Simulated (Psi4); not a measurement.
# CH4F2Si (SMILES C[SiH](F)F): CCSD(T)/cc-pVDZ, part 2 of 2

Psi4 1.11. Earlier steps stand in the parts before.

### 3 The distorted shape, same level

Input file run_ase.py:

```python
import numpy as np
from ase.calculators.psi4 import Psi4
from ase import Atoms

atoms = Atoms(['C', 'Si', 'F', 'F', 'H', 'H', 'H', 'H'], positions=[
    [-0.602015, 1.378759, -0.281288],
    [0.329300, -0.775200, 0.180600],
    [1.916300, -0.678300, 0.226700],
    [-0.035400, -1.783900, -0.994000],
    [-0.228315, 1.766059, -1.231988],
    [-0.337615, 2.088059, 0.506712],
    [-1.691715, 1.321459, -0.337988],
    [-0.118100, -1.385700, 1.449000],
])
calc = Psi4(atoms=atoms, method='ccsd(t)', basis='cc-pVDZ', memory='2200MB', num_threads=1, charge=0, multiplicity=1, label='ch4f2si')
calc.psi4.set_options({'puream': True, 'e_convergence': 1e-09, 'd_convergence': 1e-08, 'scf_type': 'pk', 'num_frozen_docc': 8})
atoms.calc = calc

print(f'energy: {atoms.get_potential_energy():.6f} eV')
```

On the command line:

```
$ python run_ase.py
```

ch4f2si.dat:

```text
=> Loading Basis Set <=

    Name: CC-PVDZ
    Role: ORBITAL
    Keyword: BASIS

         ---------------------------------------------------------
                                   SCF
                              RHF Reference
                        1 Threads,   2098 MiB Core
         ---------------------------------------------------------

  ==> Geometry <==

    Molecular point group: c1
    Full point group: C1

    Geometry (in Angstrom), charge = 0, multiplicity = 1:

       Center              X                  Y                   Z               Mass
    ------------   -----------------  -----------------  -----------------  -----------------
         C           -1.032822498610     1.965319837232    -0.128717566675    12.000000000000
         SI          -0.101507498610    -0.188639162768     0.333170433325    27.976926534650
         F            1.485492501390    -0.091739162768     0.379270433325    18.998403162730
         F           -0.466207498610    -1.197339162768    -0.841429566675    18.998403162730
         H           -0.659122498610     2.352619837232    -1.079417566675     1.007825032230
         H           -0.768422498610     2.674619837232     0.659282433325     1.007825032230
         H           -2.122522498610     1.908019837232    -0.185417566675     1.007825032230
         H           -0.548907498610    -0.799139162768     1.601570433325     1.007825032230

  Running in c1 symmetry.

  Rotational constants: A =      0.22342  B =      0.14402  C =      0.09995 [cm^-1]
  Rotational constants: A =   6697.90436  B =   4317.58175  C =   2996.48535 [MHz]
  Nuclear repulsion =  171.564865258876523

  Charge       = 0
  Multiplicity = 1
  Electrons    = 42
  Nalpha       = 21
  Nbeta        = 21

  ==> Algorithm <==

  SCF Algorithm Type is PK.
  DIIS enabled.
  MOM disabled.
  Fractional occupation disabled.
  Guess Type is SAD.
  Energy threshold   = 1.00e-09
  Density threshold  = 1.00e-08
  Integral threshold = 1.00e-12

  ==> Primary Basis <==

  Basis Set: CC-PVDZ
    Blend: CC-PVDZ
    Number of shells: 38
    Number of basis functions: 80
    Number of Cartesian functions: 84
    Spherical Harmonics?: true
    Max angular momentum: 2

  ==> Integral Setup <==

  Using in-core PK algorithm.
   Calculation information:
      Number of atoms:                   8
      Number of AO shells:              38
      Number of primitives:            136
      Number of atomic orbitals:        84
      Number of basis functions:        80

      Integral cutoff                 1.00e-12
      Number of threads:                 1

  Performing in-core PK
  Using 10500840 doubles for integral storage.
  We computed 256748 shell quartets total.
  Whereas there are 274911 unique shell quartets.

  ==> DiskJK: Disk-Based J/K Matrices <==

    J tasked:                  Yes
    K tasked:                  Yes
    wK tasked:                  No
    Memory [MiB]:             1573
    Schwarz Cutoff:          1E-12

  Minimum eigenvalue in the overlap matrix is 2.4174332999E-02.
  Reciprocal condition number of the overlap matrix is 5.2433704724E-03.
    Using symmetric orthogonalization.

  ==> Pre-Iterations <==

  SCF Guess: Superposition of Atomic Densities via on-the-fly atomic UHF (no occupation information).

   -------------------------
    Irrep   Nso     Nmo
   -------------------------
     A         80      80
   -------------------------
    Total      80      80
   -------------------------

  ==> Iterations <==

                        Total Energy        Delta E     RMS |[F,P]|

   @RHF iter SAD:  -526.79070951746019   -5.26791e+02   0.00000e+00
   @RHF iter   1:  -527.97285813824169   -1.18215e+00   5.93643e-03 ADIIS/DIIS
   @RHF iter   2:  -528.05739338606975   -8.45352e-02   3.45259e-03 ADIIS/DIIS
   @RHF iter   3:  -528.08607381692389   -2.86804e-02   4.18977e-04 ADIIS/DIIS
   @RHF iter   4:  -528.08714759553379   -1.07378e-03   1.33536e-04 ADIIS/DIIS
   @RHF iter   5:  -528.08725544177969   -1.07846e-04   4.32055e-05 DIIS
   @RHF iter   6:  -528.08726829779948   -1.28560e-05   8.95773e-06 DIIS
   @RHF iter   7:  -528.08726922593166   -9.28132e-07   2.24381e-06 DIIS
   @RHF iter   8:  -528.08726928595672   -6.00251e-08   3.72831e-07 DIIS
   @RHF iter   9:  -528.08726928721444   -1.25772e-09   6.57620e-08 DIIS
   @RHF iter  10:  -528.08726928724707   -3.26281e-11   1.62981e-08 DIIS
   @RHF iter  11:  -528.08726928724923   -2.16005e-12   2.76720e-09 DIIS
  Energy and wave function converged.

  ==> Post-Iterations <==

    Orbital Energies [Eh]
    ---------------------

    Doubly Occupied:

       1A    -68.906609     2A    -26.305876     3A    -26.305870
       4A    -11.261957     5A     -6.240211     6A     -4.349209
       7A     -4.347272     8A     -4.344897     9A     -1.617778
      10A     -1.597704    11A     -0.930572    12A     -0.797829
      13A     -0.715761    14A     -0.701571    15A     -0.691023
      16A     -0.662723    17A     -0.644852    18A     -0.568984
      19A     -0.559755    20A     -0.556409    21A     -0.406181

    Virtual:

      22A      0.137901    23A      0.167006    24A      0.186631
      25A      0.211803    26A      0.258295    27A      0.258523
      28A      0.265506    29A      0.379882    30A      0.465368
      31A      0.518802    32A      0.524568    33A      0.536385
      34A      0.587051    35A      0.604836    36A      0.704955
      37A      0.713052    38A      0.719099    39A      0.839338
      40A      0.877843    41A      0.881128    42A      0.925854
      43A      0.931711    44A      1.042056    45A      1.212589
      46A      1.217486    47A      1.308279    48A      1.494936
      49A      1.526799    50A      1.536125    51A      1.605006
      52A      1.630095    53A      1.630395    54A      1.674260
      55A      1.707266    56A      1.731548    57A      1.772220
      58A      1.857067    59A      1.870087    60A      1.981191
      61A      1.985736    62A      2.192124    63A      2.217073
      64A      2.395642    65A      2.410035    66A      2.523689
      67A      2.624630    68A      2.732082    69A      2.783436
      70A      2.783974    71A      3.939621    72A      3.955456
      73A      3.963576    74A      3.966914    75A      3.980187
      76A      4.043483    77A      4.062117    78A      4.136710
      79A      4.277533    80A      4.283546

    Final Occupation by Irrep:
              A
    DOCC [    21 ]
    NA   [    21 ]
    NB   [    21 ]

  @RHF Final Energy:  -528.08726928724923

   => Energetics <=

    Nuclear Repulsion Energy =            171.5648652588765231
    One-Electron Energy =               -1074.2781844864944105
    Two-Electron Energy =                 374.6260499403686595
    Total Energy =                       -528.0872692872492280

Computation Completed

Properties will be evaluated at   0.000000,   0.000000,   0.000000 [a0]

Properties computed using the SCF density matrix

 Multipole Moments:

 ------------------------------------------------------------------------------------
     Multipole            Electronic (a.u.)      Nuclear  (a.u.)        Total (a.u.)
 ------------------------------------------------------------------------------------

 L = 1.  Multiply by 2.5417464519 to convert [e a0] to [Debye]
 Dipole X            :          4.2911104           -4.8064238           -0.5153134
 Dipole Y            :         -6.5152183            6.9643705            0.4491522
 Dipole Z            :         -0.9598580            1.3769796            0.4171216
 Magnitude           :                                                    0.8007971

 ------------------------------------------------------------------------------------

	total time  =          3 seconds =       0.05 minutes
 MINTS: Wrapper to libmints.

   Calculation information:
      Number of threads:                 1
      Number of atoms:                   8
      Number of AO shells:              38
      Number of SO shells:              38
      Number of primitives:            136
      Number of atomic orbitals:        84
      Number of basis functions:        80

      Number of irreps:                  1
      Integral cutoff                 1.00e-12
      Number of functions per irrep: [  80 ]

 OEINTS: Overlap, kinetic, potential, dipole, and quadrupole integrals
         stored in file 35.

      Computing two-electron integrals...done
      Computed 4675170 non-zero two-electron integrals.
        Stored in file 33.

	Wfn Parameters:
	--------------------
	Wavefunction         = CCSD_T
	Number of irreps     = 1
	Number of MOs        = 80
	Number of active MOs = 72
	AO-Basis             = NONE
	Semicanonical        = false
	Reference            = RHF
	Print Level          = 1

	IRREP	# MOs	# FZDC	# DOCC	# SOCC	# VIRT	# FZVR
	-----	-----	------	------	------	------	------
	 A	   80	    8	    13	    0	    59	    0
	Transforming integrals...
	IWL integrals will be deleted.
	(OO|OO)...
	Presorting SO-basis two-electron integrals.
	Sorting File: SO Ints (nn|nn) nbuckets = 1
	Constructing frozen core operators
	Starting first half-transformation.
	Sorting half-transformed integrals.
	First half integral transformation complete.
	Starting second half-transformation.
	Two-electron integral transformation complete.
	(OO|OV)...
	Starting second half-transformation.
	Two-electron integral transformation complete.
	(OO|VV)...
	Starting second half-transformation.
	Two-electron integral transformation complete.
	(OV|OO)...
	Starting first half-transformation.
	Sorting half-transformed integrals.
	First half integral transformation complete.
	Starting second half-transformation.
	Two-electron integral transformation complete.
	(OV|OV)...
	Starting second half-transformation.
	Two-electron integral transformation complete.
	(OV|VV)...
	Starting second half-transformation.
	Two-electron integral transformation complete.
	(VV|OO)...
	Starting first half-transformation.
	Sorting half-transformed integrals.
	First half integral transformation complete.
	Starting second half-transformation.
	Two-electron integral transformation complete.
	(VV|OV)...
	Starting second half-transformation.
	Two-electron integral transformation complete.
	(VV|VV)...
	Starting second half-transformation.
	Two-electron integral transformation complete.
	Frozen core energy     =   -578.45341164635511

	Size of irrep 0 of <ab|cd> integrals:     12.117 (MW) /     96.939 (MB)
	Total:                                    12.117 (MW) /     96.939 (MB)

	Size of irrep 0 of <ia|bc> integrals:      2.670 (MW) /     21.359 (MB)
	Total:                                     2.670 (MW) /     21.359 (MB)

	Size of irrep 0 of tijab amplitudes:       0.588 (MW) /      4.706 (MB)
	Total:                                     0.588 (MW) /      4.706 (MB)

	Nuclear Rep. energy          =    171.56486525887652
	SCF energy                   =   -528.08726928724923
	One-electron energy          =   -221.49516220891854
	Two-electron energy          =    100.29643930914983
	Reference energy             =   -528.08726928724730

	total time  =          1 seconds =       0.02 minutes
            **************************
            *                        *
            *        CCENERGY        *
            *                        *
            **************************

    Nuclear Rep. energy (wfn)     =  171.564865258876523
    SCF energy          (wfn)     = -528.087269287249228
    Reference energy    (file100) = -528.087269287247295

    Input parameters:
    -----------------
    Wave function   =     CCSD_T
    Reference wfn   =     RHF
    Brueckner       =     No
    Memory (Mbytes) =     2200.0
    Maxiter         =     50
    R_Convergence   =     1.0e-07
    E_Convergence   =     1.0e-09
    Restart         =     Yes
    DIIS            =     Yes
    AO Basis        =     NONE
    ABCD            =     NEW
    Cache Level     =     2
    Cache Type      =     LOW
    Print Level     =     1
    Num. of threads =     1
    # Amps to Print =     10
    Print MP2 Amps? =     No
    Analyze T2 Amps =     No
    Print Pair Ener =     No
    Local CC        =     No
    SCS-MP2         =     False
    SCSN-MP2        =     False
    SCS-CCSD        =     False

MP2 correlation energy -0.6180302351530549
                Solving CC Amplitude Equations
                ------------------------------
  Iter             Energy              RMS        T1Diag      D1Diag    New D1Diag    D2Diag
  ----     ---------------------    ---------   ----------  ----------  ----------   --------
     0        -0.618030235153055    0.000e+00    0.000000    0.000000    0.000000    0.142077
     1        -0.631642185424173    7.544e-02    0.010094    0.028189    0.028189    0.160893
     2        -0.646624705789023    2.623e-02    0.009921    0.026631    0.026631    0.170846
     3        -0.650678603145946    1.219e-02    0.011768    0.032689    0.032689    0.177100
     4        -0.650548866805802    2.615e-03    0.012055    0.033577    0.033577    0.178433
     5        -0.650555069400057    1.000e-03    0.012143    0.034085    0.034085    0.178865
     6        -0.650569822622022    2.881e-04    0.012170    0.034215    0.034215    0.178975
     7        -0.650564747202020    9.446e-05    0.012173    0.034250    0.034250    0.178978
     8        -0.650563367955850    2.881e-05    0.012174    0.034259    0.034259    0.178975
     9        -0.650564274315330    1.013e-05    0.012175    0.034263    0.034263    0.178973
    10        -0.650563987969255    3.914e-06    0.012175    0.034264    0.034264    0.178972
    11        -0.650563985879600    1.223e-06    0.012175    0.034264    0.034264    0.178972
    12        -0.650563932325941    4.521e-07    0.012175    0.034264    0.034264    0.178972
    13        -0.650563922034435    1.637e-07    0.012175    0.034264    0.034264    0.178972
    14        -0.650563916972515    5.300e-08    0.012175    0.034264    0.034264    0.178972
    15        -0.650563916931805    2.058e-08    0.012175    0.034264    0.034264    0.178972
    16        -0.650563917365693    6.861e-09    0.012175    0.034264    0.034264    0.178972

    Iterations converged.

    Largest TIA Amplitudes:
              8   1        -0.0207388374
              6   6         0.0179216063
             12  17        -0.0177358981
              6   0        -0.0175453501
              5   2         0.0167878501
              4   1        -0.0146406624
             12   0         0.0131566046
              5   6        -0.0110480911
              4   9         0.0101603408
              7  10        -0.0092965935

    Largest TIjAb Amplitudes:
     12  12   0   0        -0.0796105846
     12  12   0   3         0.0371927564
     12  12   3   0         0.0371927564
     10  10   5   5        -0.0304608221
     10  10  18  18        -0.0280622056
     12  12   3   3        -0.0262412328
     10  10   5  18         0.0243748677
     10  10  18   5         0.0243748677
     12  12   0  17         0.0242722256
     12  12  17   0         0.0242722256

    SCF energy       (wfn)                    = -528.087269287249228
    Reference energy (file100)                = -528.087269287247295

    Opposite-spin MP2 correlation energy      =   -0.464512264977167
    Same-spin MP2 correlation energy          =   -0.153517970175888
    Singles MP2 correlation energy            =   -0.000000000000000
    MP2 correlation energy                    =   -0.618030235153055
      * MP2 total energy                      = -528.705299522400310

    Opposite-spin CCSD correlation energy     =   -0.512815143771275
    Same-spin CCSD correlation energy         =   -0.137748773594417
    Singles CCSD correlation energy           =    0.000000000000000
    CCSD correlation energy                   =   -0.650563917365693
      * CCSD total energy                     = -528.737833204613025

            **************************
            *                        *
            *        CCTRIPLES       *
            *                        *
            **************************

    Wave function   =    CCSD_T
    Reference wfn   =      RHF

    Nuclear Rep. energy (wfn)                =  171.564865258876523
    SCF energy          (wfn)                = -528.087269287249228
    Reference energy    (file100)            = -528.087269287247295
    CCSD energy         (file100)            =   -0.650563917365693
    Total CCSD energy   (file100)            = -528.737833204613025

    Number of ijk index combinations:              455
    Approx. words needed per explicit thread:          821516
    Number of threads for explicit ijk threading:    1

    MKL num_threads set to 1 for explicit threading.

    (T) energy                                =   -0.013284958807566
      * CCSD(T) total energy                  = -528.751118163420529
```

Standard output:

```text
energy: -14388.050787 eV
```

Run time: 18 s. Hardware: 1 thread of Intel Xeon 6975P-C (Granite Rapids), shared host; peak memory 0.49 GiB.

### 4 What came out

What follows sums up all 2 parts.

At CCSD(T)/cc-pVDZ, 8 core orbitals frozen:

| quantity | value |
| --- | --- |
| first shape: total energy | -528.80126 Eh |
| first shape: HOMO energy (Hartree–Fock orbitals) | -12.91 eV |
| first shape: LUMO energy (Hartree–Fock orbitals) | 4.83 eV |
| first shape: HOMO–LUMO gap (Hartree–Fock orbitals) | 17.74 eV |
| first shape: correlation energy (8 core orbitals frozen) | -656.9 mEh |
| first shape: (T) correction | -11.89 mEh |
| first shape: T1 diagnostic | 0.011 |
| distorted shape: total energy | -528.75112 Eh |
| distorted shape: HOMO energy (Hartree–Fock orbitals) | -11.05 eV |
| distorted shape: LUMO energy (Hartree–Fock orbitals) | 3.75 eV |
| distorted shape: HOMO–LUMO gap (Hartree–Fock orbitals) | 14.81 eV |
| distorted shape: correlation energy (8 core orbitals frozen) | -663.8 mEh |
| distorted shape: (T) correction | -13.28 mEh |
| distorted shape: T1 diagnostic | 0.012 |
| energy change with the C1–Si2 bond stretched from 1.840 to 2.392 Å | 1.364 eV |

With the C1–Si2 bond stretched from 1.840 to 2.392 Å the energy rises by 1.36 eV (132 kJ/mol). The first shape isn't relaxed at this level, so the change isn't measured from a minimum. The triples (first shape) make up 1.8 % of the correlation energy. The triples (distorted shape) make up 2.0 % of the correlation energy.
